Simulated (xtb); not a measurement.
# A workflow on C2H4B2 (SMILES BC1=CB1)

We compute a structure relaxation (singlet C2H4B2, GFN2-xTB), then a structure relaxation (singlet CH5AlS, GFN2-xTB), then a geometry optimisation (singlet C3H9AlB2S, GFN2-xTB), then a structure relaxation (doublet MgSH, GFN2-xTB), then a structure relaxation (doublet C2H5B2MgS, GFN2-xTB) of C2H4B2 and its partners. 

The calculation is run with xtb 6.7.1.

## Step 1: Starting point

C2H4B2: 8 atoms, total charge 0, spin state singlet. SMILES: `BC1=CB1`. Geometry: relaxed at GFN2-xTB. The run starts from this shape.

Bond lengths: B1–C2 1.480 Å, C2–C3 1.371 Å, C2–B4 1.529 Å, C3–B4 1.452 Å, B1–H5 1.172 Å, B1–H6 1.172 Å, C3–H7 1.070 Å, B4–H8 1.150 Å. Some angles: B1–C2–C3 151.5°, B1–C2–B4 148.7°, C3–C2–B4 59.8°, C2–C3–B4 65.5°, C2–B4–C3 54.7°, C2–B1–H5 119.9°, C2–B1–H6 119.9°, C2–C3–H7 133.8°, B4–C3–H7 160.6°, C2–B4–H8 147.5°.

## Step 2: A geometry optimisation at GFN2-xTB (run 1)

Input file input.xyz:

```xyz
8

B     -0.55445     1.39970    -0.03583
C      0.00911     0.03355     0.03699
C      0.74483    -0.93435     0.66970
B      0.16804    -1.34862    -0.59644
H      0.04300     2.24970    -0.57727
H     -1.62414     1.61391     0.39129
H      1.29151    -0.96726     1.58858
H     -0.07791    -2.04664    -1.47703
```

Command:

```console
xtb input.xyz --opt tight --chrg 0 -P 1 | tee run.log
```

Standard output:

```text
* xtb version 6.7.1
[...]
          :  # basis functions                  20          :
[...]
          :  # electrons                        18          :
[...]
          :  Hamiltonian                  GFN2-xTB          :
[...]
          :  net charge                          0          :
          :  unpaired electrons                  0          :
[...]
   *** convergence criteria satisfied after 13 iterations ***
[...]
   *** GEOMETRY OPTIMIZATION CONVERGED AFTER 1 ITERATIONS ***
[...]
   *** convergence criteria satisfied after 3 iterations ***
[...]
         ::                     SUMMARY                     ::
         :::::::::::::::::::::::::::::::::::::::::::::::::::::
         :: total energy              -8.699359716282 Eh    ::
         :: gradient norm              0.000324920000 Eh/a0 ::
         :: HOMO-LUMO gap              3.844704903963 eV    ::
         ::.................................................::
         :: SCC energy                -8.863539650139 Eh    ::
         :: -> isotropic ES            0.039713188987 Eh    ::
         :: -> anisotropic ES          0.004438026803 Eh    ::
         :: -> anisotropic XC          0.005491080261 Eh    ::
         :: -> dispersion             -0.003252568002 Eh    ::
         :: repulsion energy           0.164179933858 Eh    ::
         :: add. restraining           0.000000000000 Eh    ::
         :: total charge               0.000000000000 e     ::
         :::::::::::::::::::::::::::::::::::::::::::::::::::::
[...]
         9        2.0000           -0.3713496             -10.1049 (HOMO)
        10                         -0.2300593              -6.2602 (LUMO)
[...]
     #   Z          covCN         q      C6AA      α(0)
     1   5 B        2.783     0.201    18.275     7.147
     2   6 C        2.790    -0.099    30.469     9.042
     3   6 C        2.814    -0.090    30.249     9.011
     4   5 B        2.755     0.189    18.488     7.195
     5   1 H        0.938    -0.086     5.103     3.532
     6   1 H        0.938    -0.086     5.103     3.532
     7   1 H        0.927     0.032     2.564     2.504
     8   1 H        0.945    -0.060     4.340     3.257
[...]
     #   Z sym  total        # sym  WBO       # sym  WBO       # sym  WBO
 ---------------------------------------------------------------------------
     1   5 B    3.315 --     2 C    1.249     5 H    0.951     6 H    0.951
                             4 B    0.109
     2   6 C    3.850 --     3 C    1.556     1 B    1.249     4 B    1.009
     3   6 C    3.909 --     2 C    1.556     4 B    1.300     7 H    0.967
     4   5 B    3.425 --     3 C    1.300     2 C    1.009     8 H    0.977
                             1 B    0.109
     5   1 H    0.993 --     1 B    0.951
     6   1 H    0.993 --     1 B    0.951
     7   1 H    0.999 --     3 C    0.967
     8   1 H    0.996 --     4 B    0.977
 ---------------------------------------------------------------------------
[...]
molecular dipole:
                 x           y           z       tot (Debye)
 q only:        0.064      -0.253      -0.055
   full:        0.092      -0.080       0.106       0.411
molecular quadrupole (traceless):
[...]
          | TOTAL ENERGY               -8.699359716282 Eh   |
          | GRADIENT NORM               0.000324920000 Eh/α |
          | HOMO-LUMO GAP               3.844704903963 eV   |
           -------------------------------------------------
[...]
```

Standard error:

```text
normal termination of xtb
```

It also wrote xtbopt.xyz:

```text
8
 energy: -8.699359716282 gnorm: 0.000324920000 xtb: 6.7.1
B           -0.55445000000000        1.39970000000000       -0.03583000000000
C            0.00911000000000        0.03355000000000        0.03699000000000
C            0.74483000000000       -0.93435000000000        0.66970000000000
B            0.16804000000000       -1.34862000000000       -0.59644000000000
H            0.04300000000000        2.24970000000000       -0.57727000000000
H           -1.62414000000000        1.61391000000000        0.39129000000000
H            1.29151000000000       -0.96726000000000        1.58858000000000
H           -0.07791000000000       -2.04664000000000       -1.47703000000000
```

Run time: 0.039 s. Hardware: 1 thread of Intel Xeon Platinum 8375C at 2.90GHz (Ice Lake), shared host.

## Step 3: CH5AlS: a geometry optimisation at GFN2-xTB (run 2)

Input file geom.xyz:

```xyz
8

Al    -0.75946     0.43519    -0.75577
C      0.50304     0.43932     0.79335
S      0.93984    -1.16208    -0.10714
H     -2.08643    -0.35656    -0.71022
H     -0.34627     1.22202    -2.01294
H      0.48557     0.21172     1.86092
H      1.38511     1.06713     0.61174
H     -0.12140    -1.85673     0.32006
```

Command:

```console
xtb geom.xyz -o tight --gfn 2 --chrg 0 -P 1 > xtb.out
```

Standard output, shortened:

```text
* xtb version 6.7.1
[...]
          :  # basis functions                  29          :
[...]
          :  # electrons                        18          :
[...]
          :  Hamiltonian                  GFN2-xTB          :
[...]
          :  net charge                          0          :
          :  unpaired electrons                  0          :
[...]
   *** convergence criteria satisfied after 13 iterations ***
[...]
   *** GEOMETRY OPTIMIZATION CONVERGED AFTER 1 ITERATIONS ***
[...]
   *** convergence criteria satisfied after 3 iterations ***
[...]
         ::                     SUMMARY                     ::
         :::::::::::::::::::::::::::::::::::::::::::::::::::::
         :: total energy              -8.984242863352 Eh    ::
         :: gradient norm              0.000565384087 Eh/a0 ::
         :: HOMO-LUMO gap              4.211229344416 eV    ::
         ::.................................................::
         :: SCC energy                -9.054969712522 Eh    ::
         :: -> isotropic ES            0.030445279082 Eh    ::
         :: -> anisotropic ES          0.003265519023 Eh    ::
         :: -> anisotropic XC         -0.001859691442 Eh    ::
         :: -> dispersion             -0.004289089019 Eh    ::
         :: repulsion energy           0.070726849171 Eh    ::
         :: add. restraining           0.000000000000 Eh    ::
         :: total charge              -0.000000000000 e     ::
         :::::::::::::::::::::::::::::::::::::::::::::::::::::
[...]
         9        2.0000           -0.3848020             -10.4710 (HOMO)
        10                         -0.2300421              -6.2598 (LUMO)
[...]
molecular dipole:
                 x           y           z       tot (Debye)
 q only:       -0.093      -0.017       0.468
   full:       -0.154       0.093       0.605       1.604
molecular quadrupole (traceless):
[...]
          | TOTAL ENERGY               -8.984242863352 Eh   |
          | GRADIENT NORM               0.000565384087 Eh/α |
          | HOMO-LUMO GAP               4.211229344416 eV   |
           -------------------------------------------------
[...]
```

Standard error:

```text
normal termination of xtb
```

Wall time 0.047 s (1 thread of Intel Xeon Platinum 8375C at 2.90GHz (Ice Lake), shared host).

## Step 4: C3H9AlB2S: a geometry optimisation at GFN2-xTB (run 3)

Input file input.inp:

```
$chrg 0
$spin 0
$end
```

Input file geom.xyz:

```xyz
16

B     -0.55445     1.39970    -0.03583
C      0.00911     0.03355     0.03699
C      0.74483    -0.93435     0.66970
B      0.16804    -1.34862    -0.59644
H      0.04300     2.24970    -0.57727
H     -1.62414     1.61391     0.39129
H      1.29151    -0.96726     1.58858
H     -0.07791    -2.04664    -1.47703
Al    -0.77258     4.43317     2.77083
C     -2.72205     4.01007     2.65142
S     -2.55335     5.54775     1.56825
H     -0.23846     5.49318     3.76124
H      0.17719     3.68933     1.81431
H     -3.62361     4.13980     3.25323
H     -2.93405     3.22039     1.91886
H     -2.45532     6.42032     2.57833
```

Command:

```console
xtb geom.xyz -I input.inp --gfn 2 --opt tight > geom.out
```

Standard output, shortened:

```text
* xtb version 6.7.1
[...]
          :  # basis functions                  49          :
[...]
          :  # electrons                        36          :
[...]
          :  Hamiltonian                  GFN2-xTB          :
[...]
          :  net charge                          0          :
          :  unpaired electrons                  0          :
[...]
   *** convergence criteria satisfied after 15 iterations ***
[...]
   *** GEOMETRY OPTIMIZATION CONVERGED AFTER 51 ITERATIONS ***
[...]
   *** convergence criteria satisfied after 3 iterations ***
[...]
         ::                     SUMMARY                     ::
         :::::::::::::::::::::::::::::::::::::::::::::::::::::
         :: total energy             -17.687656836735 Eh    ::
         :: gradient norm              0.000785316809 Eh/a0 ::
         :: HOMO-LUMO gap              3.742982996679 eV    ::
         ::.................................................::
         :: SCC energy               -17.921910037908 Eh    ::
         :: -> isotropic ES            0.069871475721 Eh    ::
         :: -> anisotropic ES          0.007230872595 Eh    ::
         :: -> anisotropic XC          0.004039515993 Eh    ::
         :: -> dispersion             -0.010528243985 Eh    ::
         :: repulsion energy           0.234253201173 Eh    ::
         :: add. restraining           0.000000000000 Eh    ::
         :: total charge               0.000000000000 e     ::
         :::::::::::::::::::::::::::::::::::::::::::::::::::::
[...]
        18        2.0000           -0.3700087             -10.0684 (HOMO)
        19                         -0.2324566              -6.3255 (LUMO)
[...]
molecular dipole:
                 x           y           z       tot (Debye)
 q only:       -0.272      -0.244       0.106
   full:       -0.288      -0.081       0.399       1.268
molecular quadrupole (traceless):
[...]
          | TOTAL ENERGY              -17.687656836735 Eh   |
          | GRADIENT NORM               0.000785316809 Eh/α |
          | HOMO-LUMO GAP               3.742982996679 eV   |
           -------------------------------------------------
[...]
```

Standard error:

```text
normal termination of xtb
```

It also wrote xtbopt.xyz:

```text
16
 energy: -17.687656836735 gnorm: 0.000785316809 xtb: 6.7.1
B           -0.47559999154008        1.77575240484114       -0.21531789527534
C           -0.09858893161659        0.37911792657302        0.10047087321769
C            0.49888452774108       -0.53507400726882        0.92895505299530
B           -0.10293407060871       -1.10367014157898       -0.26411308064294
H            0.22546952839232        2.44145185269707       -0.87770929018220
H           -1.52110315071065        2.19191156498660        0.12518037589345
H            1.02095440701825       -0.45865108939333        1.85962093268960
H           -0.42217699600280       -1.91942615959730       -1.00976268722274
Al          -0.69875252268086        3.97184696468174        2.72495000861683
C           -2.69525865930240        3.83807502432466        2.68022935771405
S           -2.32077596598579        4.99410335839935        1.23354353020394
H           -0.07987178785106        5.21339236973741        3.42070600827332
H            0.22790133690639        2.86783415971301        2.20467498775539
H           -3.52402173170448        4.28486997196161        3.23332549346965
H           -3.08581860272215        2.94038246608809        2.18630770333411
H           -2.07054738933021        6.07208333383338        1.98539862915912
```

It took 0.7 s on 1 thread of Intel Xeon Platinum 8375C at 2.90GHz (Ice Lake), shared host.

Steps, from the record of the run:

```csv
step,energy from the first frame kept (eV)
0,0.0000
3,-0.0064
6,-0.0091
9,-0.0177
12,-0.0316
15,-0.0364
18,-0.0391
21,-0.0404
24,-0.0407
27,-0.0420
30,-0.0449
33,-0.0474
36,-0.0492
39,-0.0499
42,-0.0514
45,-0.0515
48,-0.0516
50,-0.0519
```

After the run. Bond lengths: B1–C2 1.481 Å, C2–C3 1.371 Å, C2–B4 1.527 Å, C3–B4 1.452 Å, Al9–C10 2.001 Å, C10–S11 1.889 Å, B1–H5 1.172 Å, B1–H6 1.176 Å, C3–H7 1.070 Å, B4–H8 1.150 Å, Al9–H12 1.552 Å, Al9–H13 1.532 Å, C10–H14 1.092 Å, C10–H15 1.097 Å, S11–H16 1.338 Å. Some angles: B1–C2–C3 150.3°, B1–C2–B4 149.8°, C3–C2–B4 59.9°, C2–C3–B4 65.4°, C2–B4–C3 54.7°, Al9–C10–S11 77.2°, C2–B1–H5 120.3°, C2–B1–H6 119.9°, C2–C3–H7 133.7°, B4–C3–H7 160.9°.

[end of part 1 of 2]
